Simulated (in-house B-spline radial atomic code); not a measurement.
# Mt³⁺: binding energies from hole states, part 2 of 2

Aim: binding energies of the shells of Mt³⁺, from runs with electrons taken out, set against the orbital energies of the parent.

Calculated with an in-house B-spline radial atomic code; Dirac-Coulomb Hartree-Fock. Aim: binding energies of the shells of Mt³⁺, from runs with electrons taken out, set against the orbital energies of the parent. Earlier steps stand in the parts before.

### 5 The 4p1/2 hole

Settings of the run:

```ini
Z = 109
electrons = 105.0
configuration = 1s2 2s2 2p6 3s2 3p6 3d10 4s2 4p-1 4p+4 4d10 4f14 5s2 5p6 5d10 5f14 6s2 6p6 6d5 7s1
hamiltonian = dirac
method = hf
spin_polarised = False
nucleus = fermi
rms_radius = 6.019619753085271
mass_number = 277
atomic_mass = 277.153525
speed_of_light = 137.035999084
```

Main fields:

```text
status: converged
scf [iteration, energy, orbital gradient]:
  - [1, -43819.9301094, 3.76]
  - [2, -43828.6531656, 0.297]
  - [3, -43830.0009528, 0.108]
  - [4, -43830.0765113, 0.0459]
  - [5, -43830.085945, 0.0106]
  - [6, -43830.0867578, 0.00135]
  - [7, -43830.0867757, 0.000667]
  - [8, -43830.0867844, 5.29e-05]
  - [9, -43830.0867844, 8.31e-07]
energy [hartree]: {"total": -43830.0867844, "kinetic": 60613.3429166, "nuclear": -119333.685616, "coulomb": 15520.6876658, "exact_exchange": -630.43175115}
breit [hartree]: {"gaunt": 79.20339, "retardation": -8.090091, "frequency_dependence": -2.274983}
qed [hartree]: {"self_energy": 74.89042, "uehling": -25.31196, "wichmann_kroll": 1.573354}
recoil [hartree]: 0.04377687
total_with_corrections [hartree]: -43710.0528769
orbitals [hartree, bohr; first row names the columns]:
  - ["name", "occ", "eps", "<r>"]
  - ["1s1/2", 2.0, -6575.8891, 0.010342]
  - ["2s1/2", 2.0, -1329.7562, 0.042431]
  - ["2p1/2", 2.0, -1291.16, 0.033251]
  - ["2p3/2", 4.0, -949.27524, 0.046059]
  - ["3s1/2", 2.0, -359.78909, 0.11196]
  - ["3p1/2", 2.0, -341.49829, 0.10399]
  - ["3p3/2", 4.0, -258.84428, 0.12661]
  - ["3d3/2", 4.0, -231.01476, 0.10821]
  - ["3d5/2", 6.0, -216.49162, 0.11451]
  - ["4s1/2", 2.0, -104.82546, 0.24018]
  - ["4p1/2", 1.0, -96.496316, 0.23677]
  - ["4p3/2", 4.0, -72.616756, 0.27674]
  - ["4d3/2", 4.0, -58.857616, 0.26873]
  - ["4d5/2", 6.0, -55.154231, 0.27957]
  - ["4f5/2", 6.0, -37.346767, 0.25896]
  - ["4f7/2", 8.0, -36.295893, 0.26405]
  - ["5s1/2", 2.0, -28.730485, 0.47918]
  - ["5p1/2", 2.0, -24.773555, 0.48842]
  - ["5p3/2", 4.0, -18.187229, 0.56851]
  - ["5d3/2", 4.0, -12.3926, 0.6053]
  - ["5d5/2", 6.0, -11.422607, 0.63002]
  - ["5f5/2", 6.0, -4.5306285, 0.73933]
  - ["5f7/2", 8.0, -4.3329293, 0.75607]
  - ["6s1/2", 2.0, -6.6772667, 0.99483]
  - ["6p1/2", 2.0, -5.2108652, 1.0628]
  - ["6p3/2", 4.0, -3.8007172, 1.2744]
  - ["6d3/2", 2.0, -2.1101608, 1.5848]
  - ["6d5/2", 3.0, -2.0034988, 1.6647]
  - ["7s1/2", 1.0, -1.820429, 2.2195]
sum_r [bohr^k]: {"-1": 1095.476, "1": 51.1484, "2": 51.32846}
energy_minus_base [hartree]: 93.5365087
energy_minus_base_with_corrections [hartree]: 93.0841357
```

Run time: 2.7 s. Hardware: 1 thread, shared host.

### 6 The 4p3/2 hole

Settings of the run:

```ini
Z = 109
electrons = 105.0
configuration = 1s2 2s2 2p6 3s2 3p6 3d10 4s2 4p-2 4p+3 4d10 4f14 5s2 5p6 5d10 5f14 6s2 6p6 6d5 7s1
hamiltonian = dirac
method = hf
spin_polarised = False
nucleus = fermi
rms_radius = 6.019619753085271
mass_number = 277
atomic_mass = 277.153525
speed_of_light = 137.035999084
```

Main fields:

```text
status: converged
scf [iteration, energy, orbital gradient]:
  - [1, -43843.1514292, 3.58]
  - [2, -43852.1310426, 0.29]
  - [3, -43853.4059502, 0.12]
  - [4, -43853.4839543, 0.0491]
  - [5, -43853.493836, 0.0117]
  - [6, -43853.4946927, 0.0013]
  - [7, -43853.4947086, 0.000688]
  - [8, -43853.4947169, 5.15e-05]
  - [9, -43853.4947169, 9.96e-07]
energy [hartree]: {"total": -43853.4947169, "kinetic": 60717.5786056, "nuclear": -119478.306232, "coulomb": 15538.9070686, "exact_exchange": -631.674158769}
breit [hartree]: {"gaunt": 79.42887, "retardation": -8.093799, "frequency_dependence": -2.22748}
qed [hartree]: {"self_energy": 74.92529, "uehling": -25.34742, "wichmann_kroll": 1.575946}
recoil [hartree]: 0.04346712
total_with_corrections [hartree]: -43733.1898399
orbitals [hartree, bohr; first row names the columns]:
  - ["name", "occ", "eps", "<r>"]
  - ["1s1/2", 2.0, -6574.9411, 0.010342]
  - ["2s1/2", 2.0, -1329.2197, 0.042435]
  - ["2p1/2", 2.0, -1290.7395, 0.033248]
  - ["2p3/2", 4.0, -948.72527, 0.046066]
  - ["3s1/2", 2.0, -359.39038, 0.11199]
  - ["3p1/2", 2.0, -341.27826, 0.10391]
  - ["3p3/2", 4.0, -258.42274, 0.12677]
  - ["3d3/2", 4.0, -230.68085, 0.10826]
  - ["3d5/2", 6.0, -216.10332, 0.11455]
  - ["4s1/2", 2.0, -104.69236, 0.24018]
  - ["4p1/2", 2.0, -96.141005, 0.23612]
  - ["4p3/2", 3.0, -72.529034, 0.27793]
  - ["4d3/2", 4.0, -58.964299, 0.26874]
  - ["4d5/2", 6.0, -54.875242, 0.27996]
  - ["4f5/2", 6.0, -37.269767, 0.25941]
  - ["4f7/2", 8.0, -36.08818, 0.26458]
  - ["5s1/2", 2.0, -28.703241, 0.47963]
  - ["5p1/2", 2.0, -24.811971, 0.48898]
  - ["5p3/2", 4.0, -18.153699, 0.5683]
  - ["5d3/2", 4.0, -12.402417, 0.60549]
  - ["5d5/2", 6.0, -11.407395, 0.63064]
  - ["5f5/2", 6.0, -4.5286123, 0.74]
  - ["5f7/2", 8.0, -4.3254835, 0.75716]
  - ["6s1/2", 2.0, -6.6756043, 0.99515]
  - ["6p1/2", 2.0, -5.2203023, 1.0621]
  - ["6p3/2", 4.0, -3.7962191, 1.2755]
  - ["6d3/2", 2.0, -2.1116685, 1.5843]
  - ["6d5/2", 3.0, -2.0023464, 1.6658]
  - ["7s1/2", 1.0, -1.8202092, 2.2199]
sum_r [bohr^k]: {"-1": 1096.803, "1": 51.14527, "2": 51.36437}
energy_minus_base [hartree]: 70.1285762
energy_minus_base_with_corrections [hartree]: 69.9471727
```

Wall time 2.8 s (1 thread, shared host).

### 7 The 4d3/2 hole

Settings of the run:

```ini
Z = 109
electrons = 105.0
configuration = 1s2 2s2 2p6 3s2 3p6 3d10 4s2 4p6 4d-3 4d+6 4f14 5s2 5p6 5d10 5f14 6s2 6p6 6d5 7s1
hamiltonian = dirac
method = hf
spin_polarised = False
nucleus = fermi
rms_radius = 6.019619753085271
mass_number = 277
atomic_mass = 277.153525
speed_of_light = 137.035999084
```

Main fields:

```text
status: converged
scf [iteration, energy, orbital gradient]:
  - [1, -43856.803211, 3.6]
  - [2, -43865.7219516, 0.292]
  - [3, -43867.0148777, 0.129]
  - [4, -43867.0919678, 0.054]
  - [5, -43867.1017133, 0.0108]
  - [6, -43867.1025518, 0.00131]
  - [7, -43867.1025681, 0.000747]
  - [8, -43867.1025767, 5.1e-05]
  - [9, -43867.1025767, 1.04e-06]
energy [hartree]: {"total": -43867.1025767, "kinetic": 60733.319626, "nuclear": -119504.05155, "coulomb": 15536.0073825, "exact_exchange": -632.378035145}
breit [hartree]: {"gaunt": 79.50293, "retardation": -8.116216, "frequency_dependence": -2.259989}
qed [hartree]: {"self_energy": 74.97628, "uehling": -25.34768, "wichmann_kroll": 1.576035}
recoil [hartree]: 0.04353832
total_with_corrections [hartree]: -43746.7276831
orbitals [hartree, bohr; first row names the columns]:
  - ["name", "occ", "eps", "<r>"]
  - ["1s1/2", 2.0, -6574.7884, 0.010342]
  - ["2s1/2", 2.0, -1329.3081, 0.042436]
  - ["2p1/2", 2.0, -1290.7106, 0.033249]
  - ["2p3/2", 4.0, -948.87382, 0.046064]
  - ["3s1/2", 2.0, -359.51285, 0.11198]
  - ["3p1/2", 2.0, -341.34321, 0.10391]
  - ["3p3/2", 4.0, -258.5729, 0.12665]
  - ["3d3/2", 4.0, -230.68924, 0.10837]
  - ["3d5/2", 6.0, -216.22598, 0.11453]
  - ["4s1/2", 2.0, -104.91048, 0.24021]
  - ["4p1/2", 2.0, -95.964768, 0.23608]
  - ["4p3/2", 4.0, -72.546138, 0.27688]
  - ["4d3/2", 3.0, -58.996736, 0.26981]
  - ["4d5/2", 6.0, -55.068493, 0.27981]
  - ["4f5/2", 6.0, -37.154476, 0.25926]
  - ["4f7/2", 8.0, -36.17547, 0.26448]
  - ["5s1/2", 2.0, -28.721611, 0.47942]
  - ["5p1/2", 2.0, -24.794984, 0.48908]
  - ["5p3/2", 4.0, -18.181903, 0.56878]
  - ["5d3/2", 4.0, -12.375106, 0.60492]
  - ["5d5/2", 6.0, -11.417717, 0.63037]
  - ["5f5/2", 6.0, -4.5241881, 0.74023]
  - ["5f7/2", 8.0, -4.3284154, 0.7568]
  - ["6s1/2", 2.0, -6.678189, 0.99491]
  - ["6p1/2", 2.0, -5.2176454, 1.0623]
  - ["6p3/2", 4.0, -3.8005252, 1.2746]
  - ["6d3/2", 2.0, -2.1082391, 1.5861]
  - ["6d5/2", 3.0, -2.0031863, 1.6651]
  - ["7s1/2", 1.0, -1.8205661, 2.2195]
sum_r [bohr^k]: {"-1": 1097.039, "1": 51.14472, "2": 51.35476}
energy_minus_base [hartree]: 56.5207164
energy_minus_base_with_corrections [hartree]: 56.4093295
```

It took 2.8 s on 1 thread, shared host.

### 8 The 4d5/2 hole

Settings of the run:

```ini
Z = 109
electrons = 105.0
configuration = 1s2 2s2 2p6 3s2 3p6 3d10 4s2 4p6 4d-4 4d+5 4f14 5s2 5p6 5d10 5f14 6s2 6p6 6d5 7s1
hamiltonian = dirac
method = hf
spin_polarised = False
nucleus = fermi
rms_radius = 6.019619753085271
mass_number = 277
atomic_mass = 277.153525
speed_of_light = 137.035999084
```

Main fields:

```text
status: converged
scf [iteration, energy, orbital gradient]:
  - [1, -43860.6512692, 3.61]
  - [2, -43869.6412066, 0.29]
  - [3, -43870.9136304, 0.131]
  - [4, -43870.9914583, 0.0549]
  - [5, -43871.0013264, 0.0112]
  - [6, -43871.0021795, 0.0013]
  - [7, -43871.0021953, 0.000736]
  - [8, -43871.0022037, 5.06e-05]
  - [9, -43871.0022037, 9.99e-07]
energy [hartree]: {"total": -43871.0022037, "kinetic": 60745.4023513, "nuclear": -119524.350645, "coulomb": 15540.5864133, "exact_exchange": -632.640323356}
breit [hartree]: {"gaunt": 79.55622, "retardation": -8.116822, "frequency_dependence": -2.256911}
qed [hartree]: {"self_energy": 74.96744, "uehling": -25.34721, "wichmann_kroll": 1.576008}
recoil [hartree]: 0.04352884
total_with_corrections [hartree]: -43750.5799492
orbitals [hartree, bohr; first row names the columns]:
  - ["name", "occ", "eps", "<r>"]
  - ["1s1/2", 2.0, -6574.5984, 0.010342]
  - ["2s1/2", 2.0, -1329.1564, 0.042437]
  - ["2p1/2", 2.0, -1290.6098, 0.033252]
  - ["2p3/2", 4.0, -948.68057, 0.046065]
  - ["3s1/2", 2.0, -359.42157, 0.11198]
  - ["3p1/2", 2.0, -341.27891, 0.10391]
  - ["3p3/2", 4.0, -258.47438, 0.12664]
  - ["3d3/2", 4.0, -230.69972, 0.10825]
  - ["3d5/2", 6.0, -216.07495, 0.11466]
  - ["4s1/2", 2.0, -104.86802, 0.24025]
  - ["4p1/2", 2.0, -96.189083, 0.23616]
  - ["4p3/2", 4.0, -72.386995, 0.27699]
  - ["4d3/2", 4.0, -58.998188, 0.26874]
  - ["4d5/2", 5.0, -55.009777, 0.28112]
  - ["4f5/2", 6.0, -37.270689, 0.25942]
  - ["4f7/2", 8.0, -36.024164, 0.26456]
  - ["5s1/2", 2.0, -28.714104, 0.47952]
  - ["5p1/2", 2.0, -24.814918, 0.48894]
  - ["5p3/2", 4.0, -18.170221, 0.569]
  - ["5d3/2", 4.0, -12.404126, 0.60548]
  - ["5d5/2", 6.0, -11.396793, 0.62977]
  - ["5f5/2", 6.0, -4.5288207, 0.74001]
  - ["5f7/2", 8.0, -4.3232512, 0.75739]
  - ["6s1/2", 2.0, -6.677942, 0.99499]
  - ["6p1/2", 2.0, -5.2210186, 1.062]
  - ["6p3/2", 4.0, -3.7990963, 1.2749]
  - ["6d3/2", 2.0, -2.1118121, 1.5842]
  - ["6d5/2", 3.0, -2.0008602, 1.6667]
  - ["7s1/2", 1.0, -1.8205725, 2.2196]
sum_r [bohr^k]: {"-1": 1097.226, "1": 51.14447, "2": 51.36663}
energy_minus_base [hartree]: 52.6210895
energy_minus_base_with_corrections [hartree]: 52.5570634
```

Run time: 2.7 s. Hardware: 1 thread, shared host.

### 9 Results

What follows sums up all 2 parts.

| hole | ΔSCF (eV) | with Breit, QED, recoil (eV) | −ε of the parent (eV) | −ε less ΔSCF (eV) |
| --- | --- | --- | --- | --- |
| 3d3/2 | 6174.11 | 6157.64 | 6218.68 | 44.58 |
| 3d5/2 | 5780.17 | 5768.71 | 5822.97 | 42.80 |
| 4s | 2784.02 | 2771.62 | 2806.51 | 22.49 |
| 4p1/2 | 2545.26 | 2532.95 | 2568.19 | 22.93 |
| 4p3/2 | 1908.30 | 1903.36 | 1928.01 | 19.71 |
| 4d3/2 | 1538.01 | 1534.98 | 1558.41 | 20.40 |
| 4d5/2 | 1431.89 | 1430.15 | 1451.45 | 19.56 |

What this shows: Relaxation of the remaining electrons brings each binding energy under −ε, by 44.6 eV for 3d3/2 and 19.56 eV for 4d5/2. The spin-orbit splitting of the 3d hole is 388.93 eV with those corrections. Two partly filled shells share a symmetry and can mix in the average, which may lower the energy, in these hole states: 3d3/2; 3d5/2; 4s; 4d3/2; 4d5/2. Values are for the free ion, measured from the vacuum level.
